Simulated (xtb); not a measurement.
# doublet CH5BGeO+ at GFN2-xTB

What is the solvation energy at fixed shape (GBSA, ch2cl2) of doublet CH5BGeO+ at GFN2-xTB? 

Program for the calculation: xtb 6.7.1.

8 further runs of the same task are left out: 1 that didn't finish, 7 set aside as unsound or not needed.

### 1 The system as given

CH5BGeO+ has 9 atoms, charge +1, and is taken as a doublet. SMILES of the parent species: `[BH2][GeH2][CH]=O`. The shape is that of a PBE0-D4/def2-TZVP optimisation. That shape belongs to the parent species and isn't relaxed for this state.

Bond lengths: B1–Ge2 2.051 Å, Ge2–C3 2.023 Å, C3–O4 1.196 Å, B1–H5 1.193 Å, B1–H6 1.194 Å, Ge2–H7 1.542 Å, Ge2–H8 1.534 Å, C3–H9 1.116 Å. Some angles: B1–Ge2–C3 106.4°, Ge2–C3–O4 123.3°, B1–Ge2–H7 111.4°, B1–Ge2–H8 116.3°, C3–Ge2–H7 104.9°, C3–Ge2–H8 107.1°, Ge2–B1–H5 121.6°, Ge2–B1–H6 119.4°, Ge2–C3–H9 116.4°, O4–C3–H9 120.3°.

### 2 Energy and forces at GFN2-xTB

Input file coord:

```
$coord angs
    -0.9615000     1.3468000    -0.4313000  B
     0.7391000     0.2336000    -0.1573000  Ge
     0.1369000    -1.5671000     0.5400000  C
     0.0545000    -2.5427000    -0.1476000  O
    -1.3542000     1.6318000    -1.5211000  H
    -1.6053000     1.6769000     0.5190000  H
     1.6195000     0.8187000     0.9656000  H
     1.5905000    -0.0275000    -1.4068000  H
    -0.1308000    -1.6168000     1.6222000  H
$end
```

Started as:

```console
$ xtb --grad --gfn 2 --chrg 1 --uhf 1 --molden --norestart -- coord | tee out.txt
```

What it wrote:

```text
* xtb version 6.7.1
[...]
          :  # basis functions                  27          :
[...]
          :  # electrons                        21          :
[...]
          :  Hamiltonian                  GFN2-xTB          :
[...]
          :  net charge                          1          :
          :  unpaired electrons                  1          :
[...]
   *** convergence criteria satisfied after 19 iterations ***
[...]
         ::                     SUMMARY                     ::
         :::::::::::::::::::::::::::::::::::::::::::::::::::::
         :: total energy             -11.338143617575 Eh    ::
         :: gradient norm              0.092106056899 Eh/a0 ::
         :: HOMO-LUMO gap              2.300372634391 eV    ::
         ::.................................................::
         :: SCC energy               -11.429309129275 Eh    ::
         :: -> isotropic ES            0.119235717335 Eh    ::
         :: -> anisotropic ES         -0.005900902164 Eh    ::
         :: -> anisotropic XC          0.002325908980 Eh    ::
         :: -> dispersion             -0.003316953064 Eh    ::
         :: repulsion energy           0.091165511701 Eh    ::
         :: add. restraining           0.000000000000 Eh    ::
         :: total charge               1.000000000000 e     ::
         :::::::::::::::::::::::::::::::::::::::::::::::::::::
[...]
        11        1.0008           -0.6158792             -16.7589 (HOMO)
        12                         -0.5313421             -14.4586 (LUMO)
[...]
     #   Z          covCN         q      C6AA      α(0)
     1   5          2.803     0.275    17.241     6.939
     2  32          3.678     0.141   169.089    23.352
     3   6          2.651     0.188    23.981     8.012
     4   8          0.859    -0.059    15.921     5.350
     5   1          0.930     0.045     2.380     2.412
     6   1          0.929     0.033     2.542     2.493
     7   1          0.926     0.087     1.905     2.159
     8   1          0.929     0.096     1.819     2.109
     9   1          0.921     0.194     1.130     1.662
[...]
     #   Z sym  total        # sym  WBO       # sym  WBO       # sym  WBO
 ---------------------------------------------------------------------------
     1   5      2.933 --     6      0.961     5      0.952     2      0.701
     2  32      3.212 --     8      0.825     7      0.818     1      0.701
                             3      0.640     4      0.138
     3   6      3.802 --     4      2.162     9      0.850     2      0.640
     4   8      2.464 --     3      2.162     2      0.138
     5   1      0.998 --     1      0.952
     6   1      0.999 --     1      0.961
     7   1      0.992 --     2      0.818
     8   1      0.990 --     2      0.825
     9   1      0.955 --     3      0.850
 ---------------------------------------------------------------------------
[...]
molecular dipole:
                 x           y           z       tot (Debye)
 q only:        0.032       0.270       0.343
   full:        0.001       0.171       0.505       1.355
molecular quadrupole (traceless):
[...]
          | TOTAL ENERGY              -11.338143617575 Eh   |
          | GRADIENT NORM               0.092106056899 Eh/α |
          | HOMO-LUMO GAP               2.300372634391 eV   |
           -------------------------------------------------
[...]
```

Standard error:

```text
normal termination of xtb
```

Wall time 0.021 s (1 thread of Arm Neoverse V2, shared host).

### 3 Energy and gradient at GFN2-xTB (GBSA ch2cl2)

Input file in.coord:

```
$coord angs
    -0.9615000     1.3468000    -0.4313000  B
     0.7391000     0.2336000    -0.1573000  Ge
     0.1369000    -1.5671000     0.5400000  C
     0.0545000    -2.5427000    -0.1476000  O
    -1.3542000     1.6318000    -1.5211000  H
    -1.6053000     1.6769000     0.5190000  H
     1.6195000     0.8187000     0.9656000  H
     1.5905000    -0.0275000    -1.4068000  H
    -0.1308000    -1.6168000     1.6222000  H
$end
```

Started as:

```console
$ xtb in.coord --gfn 2 -c 1 --uhf 1 --gbsa ch2cl2 --molden --norestart --grad -P 1 > xtb.out
```

What it wrote (excerpt; [...] marks lines left out):

```text
* xtb version 6.7.1
[...]
      * Solvation model:               GBSA
        Solvent                        ch2cl2
[...]
        Solvent mass                       8.4930E+01 g/mol
[...]
          :  # basis functions                  27          :
[...]
          :  # electrons                        21          :
[...]
          :  Hamiltonian                  GFN2-xTB          :
[...]
          :  net charge                          1          :
          :  unpaired electrons                  1          :
[...]
   *** convergence criteria satisfied after 19 iterations ***
[...]
         ::                     SUMMARY                     ::
         :::::::::::::::::::::::::::::::::::::::::::::::::::::
         :: total energy             -11.421060149792 Eh    ::
         :: w/o Gsasa/hb/shift       -11.414034702888 Eh    ::
         :: gradient norm              0.085914739901 Eh/a0 ::
         :: HOMO-LUMO gap              2.300326046771 eV    ::
         ::.................................................::
         :: SCC energy               -11.512225661492 Eh    ::
         :: -> isotropic ES            0.122847524729 Eh    ::
         :: -> anisotropic ES         -0.006244545376 Eh    ::
         :: -> anisotropic XC          0.002410419733 Eh    ::
         :: -> dispersion             -0.003300042830 Eh    ::
         :: -> Gsolv                  -0.083378916941 Eh    ::
         ::    -> Gelec               -0.076353470037 Eh    ::
         ::    -> Gsasa               -0.011466276077 Eh    ::
         ::    -> Ghb                  0.000000000000 Eh    ::
         ::    -> Gshift               0.004440829173 Eh    ::
[...]
        11        1.0012           -0.4691334             -12.7658 (HOMO)
        12                         -0.3845980             -10.4654 (LUMO)
[...]
molecular dipole:
                 x           y           z       tot (Debye)
 q only:        0.059       0.397       0.466
   full:        0.016       0.269       0.580       1.626
molecular quadrupole (traceless):
[...]
          | TOTAL ENERGY              -11.421060149792 Eh   |
          | GRADIENT NORM               0.085914739901 Eh/α |
          | HOMO-LUMO GAP               2.300326046771 eV   |
           -------------------------------------------------
[...]
```

Standard error:

```text
normal termination of xtb
```

Run time: 0.021 s. Hardware: 1 thread of Arm Neoverse V2, shared host.

### 4 What came out

At GFN2-xTB:

| quantity | value |
| --- | --- |
| gas phase: total energy | -11.33814 Eh |
| gas phase: HOMO energy (partly filled) | -16.76 eV |
| gas phase: LUMO energy | -14.46 eV |
| gas phase: dispersion energy | -8.71 kJ/mol |
| gas phase: largest force on an atom | 3.311 eV/Å |
| gas phase: mean polarisability (D4 model) | 54.5 bohr³ |
| GBSA, ch2cl2: total energy | -11.42106 Eh |
| GBSA, ch2cl2: HOMO energy (partly filled) | -12.77 eV |
| GBSA, ch2cl2: LUMO energy | -10.47 eV |
| GBSA, ch2cl2: dispersion energy | -8.66 kJ/mol |
| GBSA, ch2cl2: solvent term in the energy | -218.9 kJ/mol |
| GBSA, ch2cl2: largest force on an atom | 3.046 eV/Å |
| GBSA, ch2cl2: mean polarisability (D4 model) | 54.4 bohr³ |
| energy change from gas to solvent at fixed shape | -2.256 eV |

In words: The solvent model (GBSA, ch2cl2) lowers the energy by 2.26 eV (−52 kcal/mol) at the same shape.
